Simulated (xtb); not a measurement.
# triplet GaSiH4SF: GFN1-xTB (ddCOSMO benzene)

Aim: a geometry optimisation of triplet GaSiH4SF. 

Program for the calculation: xtb 6.7.1.

7 further runs of the same task are left out: 1 that didn't finish, 6 set aside as unsound or not needed.

## Step 1: Starting point

GaSiH4SF has 8 atoms, charge 0, and is taken as a triplet. As SMILES of the parent species, `[F][GaH][SiH2]S`. The shape comes from GFN2-xTB, which is rough for such elements, and wasn't checked as a minimum. This is one conformer, not always the lowest. That shape belongs to the parent species and isn't relaxed for this state. The run starts from this shape.

Bond lengths: F1–Ga2 1.773 Å, Ga2–Si3 2.422 Å, Si3–S4 2.156 Å, Ga2–H5 1.598 Å, Si3–H6 1.473 Å, Si3–H7 1.465 Å, S4–H8 1.330 Å. Angles: F1–Ga2–Si3 114.6°, Ga2–Si3–S4 104.2°, F1–Ga2–H5 106.8°, Si3–Ga2–H5 138.5°, Ga2–Si3–H6 113.8°, Ga2–Si3–H7 114.9°, S4–Si3–H6 108.4°, S4–Si3–H7 104.6°, Si3–S4–H8 95.9°, H6–Si3–H7 110.2°.

## Step 2: A structure relaxation at GFN1-xTB (ddCOSMO benzene)

The input, input.inp:

```
$chrg 0
$spin 2
$scc
   guess=goedecker
$end
```

The input, in.coord:

```
$coord angs
    -2.3056500     0.0501600    -0.7902900  F
    -0.7573400     0.9039000    -0.9258600  Ga
     0.9777800     0.0893300     0.5545500  Si
     0.4977500    -1.9942300     0.8344000  S
    -0.9314400     1.9959900    -2.0795400  H
     0.9895600     0.7451500     1.8732800  H
     2.3255900     0.0849700    -0.0194100  H
    -0.7962500    -1.8752700     0.5528600  H
$end
```

On the command line:

```console
$ xtb in.coord --cosmo benzene -o loose --gfn 1 --input input.inp > xtb.out 2> xtb.err
```

The program printed:

```text
* xtb version 6.7.1
   ID    Z sym.   atoms
    1    9 F      1
    2   31 Ga     2
    3   14 Si     3
    4   16 S      4
    5    1 H      5-8

           -------------------------------------------------
          |                Calculation Setup                |
           -------------------------------------------------

          program call               : xtb in.coord --cosmo benzene -o loose --gfn 1 --input input.inp
          coordinate file            : in.coord
          omp threads                :                     1

           -------------------------------------------------
          |                 G F N 1 - x T B                 |
           -------------------------------------------------

      * Hamiltonian:
        H0-scaling (s, p, d)           1.850000    2.250000    2.000000
        zeta-weighting                 0.000000
      * Dispersion:
        s8                             2.400000
        a1                             0.630000
        a2                             5.000000
        s9                             0.000000
      * Repulsion:
        kExp                           1.500000
        rExp                           1.000000
      * Coulomb:
        alpha                          2.000000
        third order                    atomic
        anisotropic                    false
      * Halogen bond correction:
        rad-scale                      1.300000
        damping                        0.440000

      * Solvation model:               COSMO
        Solvent                        benzene
        Parameter file                 internal GFN1-xTB/ALPB+COSMO
        Dielectric constant                7.0000E+00
        Reference state                gsolv [1 M gas/solution]
        Free energy shift                  0.0000E+00 Eh       0.0000E+00 kcal/mol
        Temperature                        2.9815E+02 K
        Density                            8.6700E-01 kg/L
        Solvent mass                       7.8110E+01 g/mol
        vdW Radii scaling                  1.0000E+00
        Surface tension                    1.0000E-05 Eh       1.5569E+01 dyn/cm
        Grid points                               230 per atom

          ...................................................
          :                      SETUP                      :
          :.................................................:
          :  # basis functions                  42          :
          :  # atomic orbitals                  39          :
          :  # shells                           19          :
          :  # electrons                        24          :
          :  # halogen bonds                     0          :
          :  max. iterations                   250          :
          :  Hamiltonian                  GFN1-xTB          :
          :  restarted?                      false          :
          :  GBSA solvation                   true          :
          :  PC potential                    false          :
          :  electronic temp.          300.0000000     K    :
          :  accuracy                    1.0000000          :
          :  -> integral cutoff          0.2500000E+02      :
          :  -> integral neglect         0.1000000E-07      :
          :  -> SCF convergence          0.1000000E-05 Eh   :
          :  -> wf. convergence          0.2000000E-04 e    :
          :  Broyden damping             0.4000000          :
          :  net charge                          0          :
          :  unpaired electrons                  2          :
          ...................................................

 iter      E             dE          RMSdq      gap      omega  full diag
   1    -14.1316675 -0.141317E+02  0.534E+00    0.37       0.0  T
   2    -14.1597977 -0.281302E-01  0.338E+00    0.34       1.0  T
   3    -14.1670223 -0.722460E-02  0.171E+00    0.36       1.0  T
[... 7 lines of this table left out ...]
  11    -14.1737646  0.188343E-06  0.238E-05    0.36    1486.6  T

   *** convergence criteria satisfied after 11 iterations ***

         #    Occupation            Energy/Eh            Energy/eV
      -------------------------------------------------------------
         1        2.0000           -0.8518501             -23.1800
       ...           ...                  ...                  ...
         7        2.0000           -0.4843939             -13.1810
         8        2.0000           -0.4678405             -12.7306
         9        2.0000           -0.4618486             -12.5675
[... 8 lines of this table left out ...]
        18                         -0.0992063              -2.6995
       ...                                ...                  ...
        39                          1.5176236              41.2966
      -------------------------------------------------------------
                  HL-Gap            0.0132364 Eh            0.3602 eV
             Fermi-level           -0.3118465 Eh           -8.4858 eV

 transition dipole moment (au) for excitation:          12          13
     X       Y       Z
  -0.1085  -0.6775  -0.5149  total (au/Debye):    0.858   2.181
 dE (eV)             :    4.658
 oscillator strength :  0.11877E+00

[... 12 lines left out ...]
         :: total energy             -14.125225793078 Eh    ::
[... 37 lines left out ...]
          :   energy convergence         0.5000000E-04 Eh   :
          :   grad. convergence          0.4000000E-02 Eh/α :
[... 26 lines left out ...]
 * total energy  :   -14.1252257 Eh     change        0.4533964E-07 Eh
[... 16 lines left out ...]
 * total energy  :   -14.1483869 Eh     change       -0.2316118E-01 Eh
[... 16 lines left out ...]
 * total energy  :   -14.1615136 Eh     change       -0.1312670E-01 Eh
[... 16 lines left out ...]
 * total energy  :   -14.1737259 Eh     change       -0.1221224E-01 Eh
[... 16 lines left out ...]
 * total energy  :   -14.1813703 Eh     change       -0.7644422E-02 Eh
[... 16 lines left out ...]
 * total energy  :   -14.1830851 Eh     change       -0.1714831E-02 Eh
[... 16 lines left out ...]
 * total energy  :   -14.1850768 Eh     change       -0.1991708E-02 Eh
[... 16 lines left out ...]
 * total energy  :   -14.1854796 Eh     change       -0.4027518E-03 Eh
[... 16 lines left out ...]
 * total energy  :   -14.1859407 Eh     change       -0.4611203E-03 Eh
[... 16 lines left out ...]
 * total energy  :   -14.1860855 Eh     change       -0.1448262E-03 Eh
[... 18 lines left out ...]
 * total energy  :   -14.1863017 Eh     change       -0.2162097E-03 Eh
[... 18 lines left out ...]
 * total energy  :   -14.1864590 Eh     change       -0.1572338E-03 Eh
[... 18 lines left out ...]
 * total energy  :   -14.1866802 Eh     change       -0.2212121E-03 Eh
[... 16 lines left out ...]
 * total energy  :   -14.1869913 Eh     change       -0.3111635E-03 Eh
[... 18 lines left out ...]
 * total energy  :   -14.1871327 Eh     change       -0.1413586E-03 Eh
[... 18 lines left out ...]
 * total energy  :   -14.1872204 Eh     change       -0.8768119E-04 Eh
[... 18 lines left out ...]
 * total energy  :   -14.1872610 Eh     change       -0.4061344E-04 Eh
[... 16 lines left out ...]
 * total energy  :   -14.1872700 Eh     change       -0.8978012E-05 Eh
[... 4 lines left out ...]
   *** GEOMETRY OPTIMIZATION CONVERGED AFTER 18 ITERATIONS ***
[... 2 lines left out ...]
 total energy gain   :        -0.0620442 Eh      -38.9333 kcal/mol
[... 15 lines left out ...]
 final structure:
[... 34 lines left out ...]
          |                Final Singlepoint                |
[... 19 lines left out ...]
          :  -> SCF convergence          0.1000000E-05 Eh   :
          :  -> wf. convergence          0.2000000E-04 e    :
[... 10 lines left out ...]
   *** convergence criteria satisfied after 3 iterations ***

         #    Occupation            Energy/Eh            Energy/eV
      -------------------------------------------------------------
         1        2.0000           -0.8666534             -23.5828
       ...           ...                  ...                  ...
         7        2.0000           -0.4713980             -12.8274
         8        2.0000           -0.4634023             -12.6098
         9        2.0000           -0.4570328             -12.4365
[... 8 lines of this table left out ...]
        18                         -0.1062035              -2.8899
       ...                                ...                  ...
        39                          1.5963834              43.4398
      -------------------------------------------------------------
                  HL-Gap            0.1184109 Eh            3.2221 eV
             Fermi-level           -0.3357307 Eh           -9.1357 eV

 transition dipole moment (au) for excitation:          12          13
     X       Y       Z
   0.6699  -0.2913   1.3290  total (au/Debye):    1.517   3.855
 dE (eV)             :    1.252
 oscillator strength :  0.99760E-01

 SCC (total)                   0 d,  0 h,  0 min,  0.018 sec
 SCC setup                      ...        0 min,  0.000 sec (  2.105%)
 Dispersion                     ...        0 min,  0.000 sec (  0.108%)
 classical contributions        ...        0 min,  0.000 sec (  0.041%)
 integral evaluation            ...        0 min,  0.002 sec ( 10.719%)
 iterations                     ...        0 min,  0.005 sec ( 29.386%)
 molecular gradient             ...        0 min,  0.005 sec ( 28.533%)
 printout                       ...        0 min,  0.005 sec ( 28.998%)

         :::::::::::::::::::::::::::::::::::::::::::::::::::::
         ::                     SUMMARY                     ::
         :::::::::::::::::::::::::::::::::::::::::::::::::::::
         :: total energy             -14.187269985361 Eh    ::
         :: w/o Gsasa/hb/shift       -14.167077099521 Eh    ::
         :: gradient norm              0.003696970627 Eh/a0 ::
         :: HOMO-LUMO gap              3.222124120479 eV    ::
         ::.................................................::
         :: SCC energy               -14.231992678771 Eh    ::
         :: -> electrostatic           0.053174537015 Eh    ::
         :: -> Gsolv                  -0.030384269067 Eh    ::
         ::    -> Gelec               -0.010191383227 Eh    ::
         ::    -> Gsasa               -0.020192885840 Eh    ::
         ::    -> Ghb                  0.000000000000 Eh    ::
         ::    -> Gshift               0.000000000000 Eh    ::
         :: repulsion energy           0.047474302913 Eh    ::
         :: dispersion energy         -0.002751609504 Eh    ::
         :: halogen bond corr.         0.000000000000 Eh    ::
         :: add. restraining           0.000000000000 Eh    ::
         :: total charge               0.000000000000 e     ::
         :::::::::::::::::::::::::::::::::::::::::::::::::::::

           -------------------------------------------------
          |                Property Printout                |
           -------------------------------------------------

    * Orbital Energies and Occupations

         #    Occupation            Energy/Eh            Energy/eV
      -------------------------------------------------------------
         1        2.0000           -0.8666534             -23.5828
         2        2.0000           -0.7544393             -20.5293
         3        2.0000           -0.6084426             -16.5566
[... 20 lines of this table left out ...]
        24                         -0.0439977              -1.1972
       ...                                ...                  ...
        39                          1.5963834              43.4398
      -------------------------------------------------------------
                  HL-Gap            0.1184109 Eh            3.2221 eV
             Fermi-level           -0.3357307 Eh           -9.1357 eV

  Mulliken/CM5 charges         n(s)   n(p)   n(d)
     1     -0.46203 -0.47309   1.825  5.637  0.000
     2      0.33882  0.32024   1.415  1.033  0.212
     3      0.26690  0.05568   1.321  1.760  0.652
[... 4 lines of this table left out ...]
     8      0.20010  0.27439   0.800  0.000  0.000

Wiberg/Mayer (AO) data.
largest (>0.10) Wiberg bond orders for each atom

 ---------------------------------------------------------------------------
     #   Z sym  total        # sym  WBO       # sym  WBO       # sym  WBO
 ---------------------------------------------------------------------------
     1   9      0.957 --     2      0.847
     2  31      2.505 --     1      0.847     5      0.773     3      0.709
     3  14      4.015 --     4      1.357     6      0.904     7      0.888
                             2      0.709
     4  16      2.435 --     3      1.357     8      0.895
     5   1      0.921 --     2      0.773
     6   1      0.993 --     3      0.904
     7   1      0.991 --     3      0.888
     8   1      0.965 --     4      0.895
 ---------------------------------------------------------------------------

Topologies differ in total number of bonds
Writing topology from bond orders to xtbtopo.mol

 dipole moment from electron density (au)
     X       Y       Z
   1.1047  -0.1793  -0.3134  total (Debye):    2.954

           -------------------------------------------------
          |                Geometry Summary                 |
           -------------------------------------------------

      molecular mass/u    :      152.9035183
   center of mass at/Å    :       -0.3419833      -0.1154380      -0.6154144
  moments of inertia/u·Å² :        0.1163118E+03   0.3794928E+03   0.4308917E+03
rotational constants/cm⁻¹ :        0.1449348E+00   0.4442148E-01   0.3912266E-01

 * 4 selected distances

     #   Z          #   Z                                           value/Å
     3  14          4  16                                         2.1030020 (max)
     3  14          6   1                                         1.4827366
     3  14          7   1                                         1.4779253
     4  16          8   1                                         1.3143205 (min)

 * 3 distinct bonds (by element types)

   Z      Z             #   av. dist./Å        max./Å        min./Å
   1 H   14 Si          2     1.4803309     1.4827366     1.4779253
   1 H   16 S           1     1.3143205     1.3143205     1.3143205
  14 Si  16 S           1     2.1030020     2.1030020     2.1030020

optimized geometry written to: xtbopt.coord

           -------------------------------------------------
          | TOTAL ENERGY              -14.187269985361 Eh   |
          | GRADIENT NORM               0.003696970627 Eh/α |
          | HOMO-LUMO GAP               3.222124120479 eV   |
           -------------------------------------------------

------------------------------------------------------------------------
------------------------------------------------------------------------
 total:
 * wall-time:     0 d,  0 h,  0 min,  0.674 sec
 *  cpu-time:     0 d,  0 h,  0 min,  0.665 sec
 * ratio c/w:     0.987 speedup
 SCF:
 * wall-time:     0 d,  0 h,  0 min,  0.064 sec
 *  cpu-time:     0 d,  0 h,  0 min,  0.058 sec
 * ratio c/w:     0.906 speedup
 ANC optimizer:
 * wall-time:     0 d,  0 h,  0 min,  0.603 sec
 *  cpu-time:     0 d,  0 h,  0 min,  0.600 sec
 * ratio c/w:     0.995 speedup
```

Standard error:

```text
normal termination of xtb
```

Wall time 0.69 s (1 thread of Arm Neoverse V1, shared host).

Step by step:

| step | energy from the first frame kept (eV) |
| --- | --- |
| 0 | 0.0000 |
| 1 | -0.6302 |
| 2 | -0.9874 |
| 3 | -1.3198 |
| 4 | -1.5278 |
| 5 | -1.5744 |
| 6 | -1.6286 |
| 7 | -1.6396 |
| 8 | -1.6521 |
| 9 | -1.6561 |
| 10 | -1.6620 |
| 11 | -1.6662 |
| 12 | -1.6723 |
| 13 | -1.6807 |
| 14 | -1.6846 |
| 15 | -1.6870 |
| 16 | -1.6881 |
| 17 | -1.6883 |

After the run. Bond lengths: F1–Ga2 1.879 Å, Ga2–Si3 2.567 Å, Si3–S4 2.103 Å, Ga2–H5 1.647 Å, Si3–H6 1.483 Å, Si3–H7 1.478 Å, S4–H8 1.314 Å. Angles: F1–Ga2–Si3 96.5°, Ga2–Si3–S4 98.9°, F1–Ga2–H5 101.7°, Si3–Ga2–H5 92.6°, Ga2–Si3–H6 141.1°, Ga2–Si3–H7 99.2°, S4–Si3–H6 109.0°, S4–Si3–H7 101.5°, Si3–S4–H8 99.8°, H6–Si3–H7 101.0°.

## Step 3: What came out

Level: GFN1-xTB (ddCOSMO benzene).

| quantity | value |
| --- | --- |
| total energy at the end | -14.18727 Eh |
| dipole moment | 2.95 D |
| HOMO energy (partly filled) | -8.87 eV |
| LUMO energy | -5.65 eV |
| dispersion energy | -7.22 kJ/mol |
| solvent term in the energy | -79.8 kJ/mol |

**Reading.** At the final geometry: Bond lengths: F1–Ga2 1.879 Å, Ga2–Si3 2.567 Å, Si3–S4 2.103 Å, Ga2–H5 1.647 Å, Si3–H6 1.483 Å, Si3–H7 1.478 Å, S4–H8 1.314 Å. Angles: F1–Ga2–Si3 96.5°, Ga2–Si3–S4 98.9°, F1–Ga2–H5 101.7°, Si3–Ga2–H5 92.6°, Ga2–Si3–H6 141.1°, Ga2–Si3–H7 99.2°, S4–Si3–H6 109.0°, S4–Si3–H7 101.5°, Si3–S4–H8 99.8°, H6–Si3–H7 101.0°. The optimisation took 18 steps and changed the energy by -1.688 eV.
